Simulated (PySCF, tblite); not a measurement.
# C₆H₆BrCl+ (doublet): geometry, infrared bands and EPR parameters

Wanted: the infrared bands and EPR parameters of C₆H₆BrCl+ (doublet) (`Cl[C+]1[CH]C=C(Br)CC1`), by calculation.

Computed with tblite 0.8.0 and PySCF 2.14.0, with density-fitted response routines of our own, on a single molecule in the gas phase. Atoms are numbered from 0 throughout.

## Step 1: Starting geometry

14 atoms, charge 1, multiplicity 2; geometry from: force field or distance geometry start.

Bonds of the start (Å): Cl0–C1 1.69, C1–C2 1.45, C2–C3 1.43, C3–C4 1.35, C4–Br5 1.86, C4–C6 1.51, C6–C7 1.54, C7–C1 1.49, C2–H8 1.08, C3–H9 1.08, C6–H10 1.10, C6–H11 1.10, C7–H12 1.11, C7–H13 1.11.

## Step 2: Relaxing the molecule with GFN2-xTB

The job: settings as JSON, then the geometry in Å.

```
{"job": {"kind": "relax", "xc": "GFN2-xTB", "basis": "xTB"}, "charge": 1, "multiplicity": 2}
Cl    -2.040100     2.414600    -0.315300
C     -0.879900     1.192700    -0.177400
C      0.535300     1.490800    -0.095700
C      1.533300     0.472900    -0.016800
C      1.166100    -0.808000     0.226400
Br     2.413300    -2.180700     0.393200
C     -0.281400    -1.216400     0.352600
C     -1.273700    -0.239500    -0.299300
H      0.849800     2.528400    -0.097900
H      2.571100     0.757600    -0.093900
H     -0.517800    -1.305600     1.424500
H     -0.448900    -2.215100    -0.080300
H     -2.280800    -0.409900     0.133700
H     -1.347000    -0.482100    -1.376000
```

Command:

```bash
$ OMP_NUM_THREADS=1 python probes_run.py task.json out
```

This one command runs all jobs of the session in turn.

**Question.** This job is followed by: GFN2-xTB harmonic vibrations, gas phase; UKS B3LYP, def2-TZVP-core on Br, pcH-1 on C Cl H, non-relativistic, mean-field spin-orbit, GIAO. Predict these results of the whole session: strongest single infrared mode (GFN2-xTB); zero-point energy (GFN2-xTB); g(iso) (B3LYP); ⟨S²⟩; largest a(iso) (averaged by class).

As calculated:

| quantity | value |
| --- | --- |
| strongest single infrared mode (GFN2-xTB) | 1492 cm⁻¹, 161 km/mol |
| zero-point energy (GFN2-xTB) | 62.2 kcal/mol |
| g(iso) (B3LYP) | 2.02757 |
| ⟨S²⟩ | 0.756 (exact 0.75) |
| largest a(iso) (averaged by class) | 1H on H10, H11, 43.6 MHz |

**Reading.** The optimisation took 38 steps and gained 0.174 eV; among the close pairs (by a distance rule), C1–C2 changed most, from 1.449 to 1.379 Å. All 36 modes are real, so the xTB geometry is a minimum. The strongest single mode, at 1492 cm⁻¹, is spread over several atoms, C3, C4, C2, C1 among them. GFN2-xTB is a fitted tight-binding method: band positions and strengths are rough. Its intensities can rank the bands wrongly. The largest spin populations lie on C4 (0.28 e), C1 (0.27 e). The isotropic g lies 25.3 ppt above the free-electron value. The hyperfine terms hold no scalar relativity, which the heavier nuclei need. The conformer search found further structures of the same energy, which may be mirror or relabelled copies of this one.

Wall time of the runs with 14 atoms in the input: PySCF, 4.7 min. They ran on one thread of Arm Neoverse V2. Each time covers all that its run computed. The hosts were shared, so the times are rough.
